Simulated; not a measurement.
# MnB: from a guess to a relaxed structure, part 2 of 2

Aim: relax a trial structure of MnB and see where it ends.

DFT PBE, scalar-relativistic, plane waves, PAW. The steps go on from the part before.

**4. Full relaxation**

The end of the coarse run is made exact in the group found at a tolerance of 0.06 Å and reduced to its primitive cell.

Input file input.yaml:

```yaml
crystal:
  lattice:
    - [3.9369213433, 0.0, 0.0]
    - [0.0, 3.9369213433, 0.0]
    - [0.0, 0.0, 3.9369213433]
  atoms:
    - { symbol: Mn, position: [0.0, 0.5, 0.5], spin: 0.72 }
    - { symbol: Mn, position: [0.5, 0.0, 0.5], spin: 0.72 }
    - { symbol: Mn, position: [0.5, 0.5, 0.0], spin: 0.72 }
    - { symbol: B, position: [0.5, 0.0, 0.0] }
    - { symbol: B, position: [0.0, 0.5, 0.0] }
    - { symbol: B, position: [0.0, 0.0, 0.5] }
basis:
  ecutwfc: 420
kpoints:
  mp_grid: { grid: [10, 10, 10] }
hamiltonian:
  xc: pbe
scf:
  occupations: { method: gaussian, width: 0.1 }
output:
  forces: true
  stress: true
  eigenvalues: true
  populations: true
  write_density: true
  write_potential: true
  elf: true
  volumetric_format: npy
magnetization:
  spin_polarized: true
relax:
  adjacent_minimum: "off"
  f_tol: 0.01
  max_steps: 80
  cell: { stress_tol: 0.05 }
```

Started as:

```
dft run input.yaml --threads 1 --pin off --max-ram 2560MiB --backend cpu --events-out ev --progress --plain --runs-dir out
```

Output, cut to the lines that bear on the results:

```text
Warning: RAYON_NUM_THREADS=1 ignored (pool sized by the plan → 1); use --threads N
[...]
Pseudopotentials: kind: paw
Pseudopotential: Mn, paw, valence charge 15, recommended cutoff 420 eV (normal), Mn.paw
Pseudopotential: B, paw, valence charge 3, recommended cutoff 420 eV (normal), B.paw
Functional definition: PBE
[...]
Crystal: 6 atoms, lattice volume = 61.020 Å³
Basis set: ecut = 420 eV, 1213 PW (Γ), exchange–correlation on 54×54×54 points (8 copies of the dense FFT grid, shifted against one another)
Bands: 35, of which v1, the nominal top of the filled ones, is band 27 counted from 1 (26 counted from 0)
Symmetry: 48 space group operations
Space group: Pm-3m (ITA 221), of the structure as read, at distance tolerance 3.9e-5 Å
Magnetic group: BNS 221.92 (UNI 1594), of the structure as read, at distance tolerance 3.9e-5 Å
k-points: 56 of 1000
[...]
Starting moments: Σ|m| = 2.16 μB on 3 of 6 sites
[...]
    - [1.2037062152420224e-35, 3.937845278563048, 1.0030885127016853e-36]
    - [-2.0061770254033706e-36, 0.0, 3.937845278563048]
  atoms:
    - { symbol: Mn, position: [1.8047630825649137e-37, 0.49999999999999994, 0.49999999999999994] }
    - { symbol: Mn, position: [0.49999999999999994, 4.830395308369181e-37, 0.49999999999999994] }
    - { symbol: Mn, position: [0.49999999999999994, 0.49999999999999994, -6.635158394513588e-39] }
    - { symbol: B, position: [0.49999999999999994, 5.3081267174338297e-39, 1.3270316781612259e-39] }
    - { symbol: B, position: [-1.0616253372763967e-38, 0.49999999999999994, 1.3270316818688517e-39] }
    - { symbol: B, position: [-1.0616253376471551e-38, 3.874932500185828e-37, 0.49999999999999994] }
--- Löwdin populations: 6 sites ---
  site symbol       q [e]    m [muB]
     0     Mn     14.4577     0.7982
     1     Mn     14.4577     0.7982
     2     Mn     14.4577     0.7982
     3      B      3.4273    -0.0918
     4      B      3.4273    -0.0918
     5      B      3.4273    -0.0918
  spilling = 0.006390 (of n_electrons = 54.000000)
```

It took 31 s on 1 thread of AMD EPYC 9R45 (Zen 5), shared host; peak memory 0.52 GiB.

Relaxation path:

| step | energy from step 1 (eV/cell) | largest force component (eV/Å) | pressure (GPa) | volume (Å³) |
| --- | --- | --- | --- | --- |
| 1 | 0.0000 | 0.0000 | 0.14 | 61.02 |
| 2 | 0.0000 | 0.0000 | 0.06 | 61.04 |
| 3 | 0.0000 | 0.0000 | 0.00 | 61.06 |
| 4 | 0.0000 | 0.0000 | 0.00 | 61.06 |

Step 1 is the start. Step 4 repeats the geometry before it on a plane-wave basis chosen anew for that cell, so its energy need not be comparable with the rows above.

|  | before | after | change |
| --- | --- | --- | --- |
| a (Å) | 3.937 | 3.938 | 0.0 % |
| b (Å) | 3.937 | 3.938 | 0.0 % |
| c (Å) | 3.937 | 3.938 | 0.0 % |
| volume (Å³/atom) | 10.17 | 10.18 | +0.1 % |
| shortest distance (Å) | 1.968 | 1.969 | 0.0 % |
| space group (0.01 Å) | Pm-3m | Pm-3m | same |

The run keeps the 48 symmetry operations of the start, so it could not have lowered the symmetry.

By site:

| atom | moment in the atom's sphere (μB) | Löwdin electrons |
| --- | --- | --- |
| Mn1 | 0.67 | 14.46 |
| Mn2 | 0.67 | 14.46 |
| Mn3 | 0.67 | 14.46 |
| B4 | -0.04 | 3.43 |
| B5 | -0.04 | 3.43 |
| B6 | -0.04 | 3.43 |

The Löwdin counts miss 0.34 of the 54 electrons, which the atomic orbitals do not span, so they are no charges.

Density in a lattice plane of the grid's cell (edges 3.94 and 3.94 Å, at 0.000 of the third edge), which holds Mn and B.

Ten even steps from ' ' (0.04 e/Å³) to '@' (28.27 e/Å³):
```
                                                
                                                
                                                
                                                
                                                
                                                
                      ......                    
                  ..::--==--::..                
                  ::==**%%**==::                
                ..::++%%@@%%++::..              
                  ::==**%%**==::                
                  ..::--==--::..                
                      ......                    
                                                
                                                
                                                
                                                
                                                
                                                
                                                
```
Columns run along the first of these edges and rows up along the second, over one cell in 24 and 20 even steps from the bottom left corner. Atoms in the plane (fractional): Mn at (0.50, 0.50), B at (0.50, 0.00), B at (1.00, 0.50).

ELF in the same plane.

Ten even steps from '0' (0.01) to '9' (0.90):
```
000012344210001244321000
000012456554445565421000
000112356778887765321100
222222345667776654322222
333333333333333333333333
445554322223332222345554
235665322345554322356653
014676323567876532367641
003676334689998643367630
002676334789998743367620
003676334689998643367630
014676323567876532367641
235665322345554322356653
445554322223332222345554
333333333333333333333333
222222345667776654322222
000112356778887765321100
000012456554445565421000
000012344210001244321000
000012343100000134321000
```
Columns run along the first of these edges and rows up along the second, over one cell in 24 and 20 even steps from the bottom left corner. Atoms in the plane (fractional): Mn at (0.50, 0.50), B at (0.50, 0.00), B at (1.00, 0.50).

Both are smooth fields of the valence electrons: close to the nuclei they are not physical.

Spin density (up less down) in a lattice plane of the grid's cell (edges 3.94 and 3.94 Å, at 0.000 of the third edge), which holds Mn and B.

Ten even steps from '0' (-0.02 e/Å³) to '9' (1.62 e/Å³):
```
000000000000000000000000
000000000000000000000000
000000000000000000000000
000000000000000000000000
000000000000000000000000
000000000000000000000000
000000000111111100000000
000000001244344210000000
000000001257775210000000
000000000258985200000000
000000001257775210000000
000000001244344210000000
000000000111111100000000
000000000000000000000000
000000000000000000000000
000000000000000000000000
000000000000000000000000
000000000000000000000000
000000000000000000000000
000000000000000000000000
```
Columns run along the first of these edges and rows up along the second, over one cell in 24 and 20 even steps from the bottom left corner. Atoms in the plane (fractional): Mn at (0.50, 0.50), B at (0.50, 0.00), B at (1.00, 0.50).

Outside the cores ELF peaks at 0.79 beside B, off the lines to its neighbours, 0.7 Å from B.

**5. Changing settings: xc lda, scf.algorithm density_mixing**

Input file input.yaml:

```yaml
crystal:
  lattice:
    - [3.9378452786, 0.0, 0.0]
    - [0.0, 3.9378452786, 0.0]
    - [0.0, 0.0, 3.9378452786]
  atoms:
    - { symbol: Mn, position: [0.0, 0.5, 0.5], spin: 0.72 }
    - { symbol: Mn, position: [0.5, 0.0, 0.5], spin: 0.72 }
    - { symbol: Mn, position: [0.5, 0.5, 0.0], spin: 0.72 }
    - { symbol: B, position: [0.5, 0.0, 0.0] }
    - { symbol: B, position: [0.0, 0.5, 0.0] }
    - { symbol: B, position: [0.0, 0.0, 0.5] }
basis:
  ecutwfc: 420
kpoints:
  mp_grid: { grid: [10, 10, 10] }
hamiltonian:
  xc: lda
scf:
  occupations: { method: gaussian, width: 0.1 }
  algorithm: density_mixing
output:
  forces: true
  eigenvalues: true
  stress: true
magnetization:
  spin_polarized: true
```

Started as:

```
dft run input.yaml --threads 1 --pin off --max-ram 2560MiB --backend cpu --events-out ev --progress --plain --runs-dir out
```

Output:

```text
Warning: RAYON_NUM_THREADS=1 ignored (pool sized by the plan → 1); use --threads N
Engine: dft, x86_64-unknown-linux-gnu
Pseudopotentials: kind: paw
Pseudopotential: Mn, paw, valence charge 15, recommended cutoff 420 eV (normal), Mn.paw
Pseudopotential: B, paw, valence charge 3, recommended cutoff 420 eV (normal), B.paw
Functional definition: SPW92
  exchange = slater_x
  correlation = pw_c
Crystal: 6 atoms, lattice volume = 61.063 Å³
Basis set: ecut = 420 eV, 1213 PW (Γ)
Bands: 35, of which v1, the nominal top of the filled ones, is band 27 counted from 1 (26 counted from 0)
Symmetry: 48 space group operations
Space group: Pm-3m (ITA 221), of the structure as read, at distance tolerance 3.9e-5 Å
Magnetic group: BNS 221.92 (UNI 1594), of the structure as read, at distance tolerance 3.9e-5 Å
k-points: 56 of 1000
Non-local potential: Mn, projectors of the file, l = 0: 3, l = 1: 2, l = 2: 3, l = 3: 1
Non-local potential: B, projectors of the file, l = 0: 2, l = 1: 2, l = 2: 1
PAW form: soft (Blöchl's): semilocal exchange-correlation on the pseudo side does not see the compensation charge
PAW frozen core: Mn, regenerated for the run's functional, and the local potential with it (the file was generated under x = pbe(κ = 0.804, μ = 0.2195149727645171), c = pbe(β = 0.06672455060314922))
PAW frozen core: B, regenerated for the run's functional, and the local potential with it (the file was generated under x = pbe(κ = 0.804, μ = 0.2195149727645171), c = pbe(β = 0.06672455060314922))
PAW one-centre angular grid: Mn, 590 points (default); XC on 64 Gauss nodes
PAW one-centre angular grid: B, 110 points (default); XC on 64 Gauss nodes
Initial density: superposition of atomic densities (chi_scale 0.1, normalization cell)
Starting moments: Σ|m| = 2.16 μB on 3 of 6 sites
Initial wavefunctions: pseudopotential atomic-orbital guess
Functional: x = slater, c = lda
SCF iter   1: F=—  HF=-11974.717458 eV  |F-HF|=—  |Δ(HF+E_count)|=         —  Δρ=1.23e-1 (↑1.23e-1 ↓6.95e-2)  dr2=1.88e1  dr2_m=6.34e-1  M=0.756 μB ∫|m|=0.856 μB  β_m=0.30  ethr=3.10e-3  ⟨swp⟩=5.1  Hψ=13674  notcnv=0
Mixer restart at iter 1: flushing history
preconditioner: auto → Kerker (q_TF=auto, 2.673 Å⁻¹)  [metal: Δε(μ)=0.012 eV  Ē_g=5.862 eV  σ=0.100 eV  W_gap=0.06  n_scr=18 (ndim 8)  ℏωp=26.0 eV  f_vac=0.000  D(μ)=5.60/eV (n_scr^D=80)]
spin=Collinear: Kerker preconditioning applied to the charge; magnetization (m = ρ↑ − ρ↓) channel mixes plain (no charge-response kernel on spin).
SCF iter   2: F=—  HF=-11966.360338 eV  |F-HF|=—  |Δ(HF+E_count)|=    8.36e0  Δρ=3.32e-2 (↑3.32e-2 ↓3.12e-2)  dr2=1.66e0  dr2_m=1.21e-1  M=1.800 μB ∫|m|=1.926 μB  β_m=0.33  ethr=3.10e-3  ⟨swp⟩=3.0  Hψ=8818  notcnv=0  defer=158
SCF iter   3: F=—  HF=-11967.197389 eV  |F-HF|=—  |Δ(HF+E_count)|=   8.37e-1  Δρ=2.75e-2 (↑2.75e-2 ↓1.73e-2)  dr2=8.14e-1  dr2_m=8.91e-2  M=1.958 μB ∫|m|=2.122 μB  β_m=0.66  ethr=3.08e-3  ⟨swp⟩=2.0  Hψ=5468  notcnv=0  defer=167
SCF iter   4: F=—  HF=-11969.429422 eV  |F-HF|=—  |Δ(HF+E_count)|=    2.23e0  Δρ=2.45e-2 (↑2.45e-2 ↓8.70e-3)  dr2=6.86e-1  dr2_m=6.26e-2  M=2.026 μB ∫|m|=2.237 μB  β_m=0.83  ethr=1.51e-3  ⟨swp⟩=2.7  Hψ=6105  notcnv=0  defer=164
SCF iter   5: F=—  HF=-11969.936336 eV  |F-HF|=—  |Δ(HF+E_count)|=   5.07e-1  Δρ=6.11e-3 (↑5.20e-3 ↓6.11e-3)  dr2=5.40e-2  dr2_m=3.63e-3  M=1.918 μB ∫|m|=2.157 μB  β_m=0.92  ethr=1.27e-3  ⟨swp⟩=2.9  Hψ=6943  notcnv=0  defer=152
SCF iter   6: F=—  HF=-11969.922727 eV  |F-HF|=—  |Δ(HF+E_count)|=   1.36e-2  Δρ=1.07e-3 (↑1.07e-3 ↓9.95e-4)  dr2=3.49e-3  dr2_m=5.01e-5  M=1.950 μB ∫|m|=2.207 μB  β_m=0.91  ethr=1.00e-4  ⟨swp⟩=2.2  Hψ=6061  notcnv=0  defer=142
SCF iter   7: F=—  HF=-11969.921586 eV  |F-HF|=—  |Δ(HF+E_count)|=   1.14e-3  Δρ=1.38e-3 (↑1.38e-3 ↓6.93e-4)  dr2=2.38e-3  dr2_m=1.14e-4  M=1.943 μB ∫|m|=2.203 μB  β_m=0.95  ethr=6.46e-6  ⟨swp⟩=2.0  Hψ=5614  notcnv=0  defer=142
SCF iter   8: F=—  HF=-11969.921421 eV  |F-HF|=—  |Δ(HF+E_count)|=   1.65e-4  Δρ=2.71e-4 (↑2.71e-4 ↓1.54e-4)  dr2=2.43e-5  dr2_m=2.04e-5  M=1.948 μB ∫|m|=2.209 μB  β_m=0.97  ethr=4.41e-6  ⟨swp⟩=2.0  Hψ=5261  notcnv=0  defer=142
SCF iter   9: F=—  HF=-11969.921423 eV  |F-HF|=—  |Δ(HF+E_count)|=   1.44e-6  Δρ=8.41e-5 (↑8.41e-5 ↓4.82e-5)  dr2=1.87e-6  dr2_m=1.96e-6  M=1.948 μB ∫|m|=2.207 μB  β_m=0.98  ethr=4.51e-8  ⟨swp⟩=2.1  Hψ=5569  notcnv=0  defer=142
SCF iter  10: F=—  HF=-11969.921423 eV  |F-HF|=—  |Δ(HF+E_count)|=   5.11e-7  Δρ=5.46e-5 (↑5.46e-5 ↓4.22e-5)  dr2=5.55e-6  dr2_m=3.57e-8  M=1.948 μB ∫|m|=2.207 μB  β_m=0.98  ethr=3.46e-9  ⟨swp⟩=2.0  Hψ=6909  notcnv=0  defer=142
SCF iter  11: F=—  HF=-11969.921423 eV  |F-HF|=—  |Δ(HF+E_count)|=   6.06e-7  Δρ=3.38e-6 (↑2.77e-6 ↓3.38e-6)  dr2=6.22e-9  dr2_m=2.51e-9  M=1.948 μB ∫|m|=2.207 μB  β_m=0.99  ethr=3.46e-9  ⟨swp⟩=2.0  Hψ=5639  notcnv=0  defer=142
SCF iter  12: F=-11969.921423 eV  HF=-11969.921423 eV  |F-HF|=3.91e-10  |Δ(HF+E_count)|=   5.79e-9  Δρ=1.56e-6 (↑6.51e-7 ↓1.56e-6)  dr2=1.06e-9  dr2_m=2.55e-10  M=1.948 μB ∫|m|=2.207 μB  ethr=1.15e-11  ⟨swp⟩=7.2  Hψ=13917  notcnv=0
SCF 1 converged in 12 iterations: F = -11969.921423 eV  dr2 = 1.06e-9
SCF converged after 12 iterations
Magnetization: 1.9477 μB (27.9739 up, 26.0261 down)
Absolute magnetization: 2.2065 μB (∫|ρ↑−ρ↓|, with the PAW one-centre terms)
Spin contamination: 0.0218 ħ² per cell (⟨S²⟩ above its minimum at these occupations)
Per-site moments (μB) at R_I (Å): [(0.6031555570585544, 0.8121805887112501), (0.6031555570585536, 0.8121805887112501), (0.6031555570585543, 0.8121805887112501), (-0.028589396171284778, 0.8121805887112501), (-0.02858939617128477, 0.8121805887112501), (-0.028589396171284514, 0.8121805887112501)]
Free energy (F): -11969.921423 eV
Harris-Foulkes:  -11969.921423 eV  (|F-HF|=3.91e-10)
Internal energy: -11969.897230 eV  (E = F + TS)
E sigma→0 (E₀):  -11969.909326 eV
Entropy (-TS):   -0.024193 eV (-4.032 meV/atom)
Fermi energy:    12.943159 eV
--- Per-component energies (eV) ---
  E_band       = -715.352460
  E_kinetic    = 1062.117129
  E_local      = -6495.877139  (includes V_loc(G=0)·N_el)
  E_nonlocal   = 763.461303
  E_hartree    = 2699.482036
  E_xc         = -437.833322
  E_vxc        = -554.177652  (∫ρ·V_xc dr)
  E_paw        = -3934.882046  (= ΣΔE_a)
  E_vpaw       = -889.838534  (= ΣTr[D̂ρ^β])
  E_aug_tail   = -0.000037  (compensation charges beyond the density's cutoff)
  E_ewald      = -5627.654515
  E_core_change = 1.289362  (= ΣΔE_core)
  E_smearing   = -0.024193  (= −TS)
  E_closure    = -0.000000  (closes the sum)
  Σ components = -11969.921423   (vs F -11969.921423, Δ=0.00e0)
--- Forces (eV/Å), atoms counted from 1 ---
  atom   1  Mn     0.00000000     0.00000000     0.00000000
  atom   2  Mn     0.00000000    -0.00000000     0.00000000
  atom   3  Mn    -0.00000000     0.00000000    -0.00000000
  atom   4  B     -0.00000000    -0.00000000     0.00000000
  atom   5  B      0.00000000     0.00000000    -0.00000000
  atom   6  B      0.00000000     0.00000000    -0.00000000
  max |Σ_I F_I| component: 1.00e-28 eV/Å
--- Stress (GPa, compression-positive) ---
      -12.179298       0.000000       0.000000
        0.000000     -12.179298       0.000000
        0.000000       0.000000     -12.179298
  P = ⅓ Tr σ = -12.1793 GPa (-121.793 kbar)
--- Band table (eV; the first three rows and the last of 112) ---
  k-point 0 ↑: bands = ["-65.6478", "-65.6093", "-65.6093", "-34.8637", "-34.8637", "-34.8637", "-34.8029", "-34.8029", "-34.8029", "-34.6198", "-34.6198", "-34.6198", "2.3774", "6.7337", "6.7337", "9.5057", "10.4614", "10.4614", "10.4614", "10.4780", "10.4780", "10.4780", "12.3034", "12.3034", "12.3034", "12.9897", "12.9897", "13.0942", "13.9266", "13.9266", "13.9266", "15.2306", "15.2306", "15.2306", "17.3934"]
  k-point 1 ↑: bands = ["-65.6470", "-65.6102", "-65.6094", "-34.8617", "-34.8617", "-34.8608", "-34.8035", "-34.8035", "-34.8027", "-34.6228", "-34.6211", "-34.6211", "2.4663", "6.6490", "6.8090", "9.5069", "10.1851", "10.1851", "10.2981", "10.5047", "10.7417", "10.7417", "12.2715", "12.3116", "12.3116", "12.7083", "12.9905", "13.0111", "13.8495", "13.8495", "13.9268", "15.3074", "15.3074", "15.4534", "16.9965"]
  k-point 2 ↑: bands = ["-65.6446", "-65.6126", "-65.6094", "-34.8561", "-34.8561", "-34.8526", "-34.8055", "-34.8055", "-34.8023", "-34.6312", "-34.6247", "-34.6247", "2.7297", "6.3684", "7.0287", "9.3945", "9.9229", "9.9229", "10.1158", "10.5796", "10.9738", "10.9738", "11.9332", "12.1830", "12.3035", "12.3035", "12.9284", "13.0132", "13.7423", "13.7423", "13.9273", "15.4169", "15.4169", "15.8259", "16.4714"]
  k-point 55 ↓: bands = ["-64.9068", "-64.9068", "-64.9068", "-34.1723", "-34.1706", "-34.1706", "-34.1706", "-34.0042", "-34.0042", "-34.0042", "-33.9602", "-33.9602", "7.0919", "7.8253", "7.8253", "7.8253", "7.9458", "7.9458", "7.9458", "9.7371", "9.7371", "9.7371", "12.2751", "12.2751", "12.2751", "13.0732", "13.0732", "13.0992", "14.0033", "14.0033", "14.0033", "16.1554", "16.1616", "16.1616", "16.1616"]
```

Wall time 8.4 s (1 thread of AMD EPYC 9R45 (Zen 5), shared host); peak memory 0.49 GiB.

| run | ending | energy change | pressure (GPa) | gap (eV) | abs. moment (μB) | force (eV/Å) | cycles | time |
| --- | --- | --- | --- | --- | --- | --- | --- | --- |
| step 4 | converged | - | 0.0 | 0.00 | 2.51 | 0.00 | - | 31 s |
| variant | converged | not comparable | -12.2 | 0.00 | 2.21 | 0.00 | 12 | 8.4 s |

Total energies don't compare across a change of functional; the pressure goes from 0.0 to -12.2 GPa and the absolute moment goes from 2.51 to 2.21 μB. At this fixed cell a lower pressure means that this functional prefers a smaller volume than the reference.

**6. Outcome**

What follows sums up all 2 parts. Changes of volume or cell count from the first structure of part 1.

| quantity | value |
| --- | --- |
| symmetry at the end (tolerance 0.05 Å) | space group Pm-3m (No. 221) |
| conventional cell | a = 3.938 Å, b = 3.938 Å, c = 3.938 Å, α = 90.00°, β = 90.00°, γ = 90.00° |
| volume | 10.18 Å³/atom |
| energy over the elements | +0.51 eV/atom |
| gap on the mesh | none (metal) |
| total moment | 2.11 μB/cell |

**Reading.** The space group Pm-3m (No. 221) is kept, and the volume per atom shrinks by 18.1 % from the first guess. With a positive formation energy it can't be a ground state. No finished test with a distortion of lower symmetry is shown, so the end may be a saddle point. Other magnetic orders were not searched.
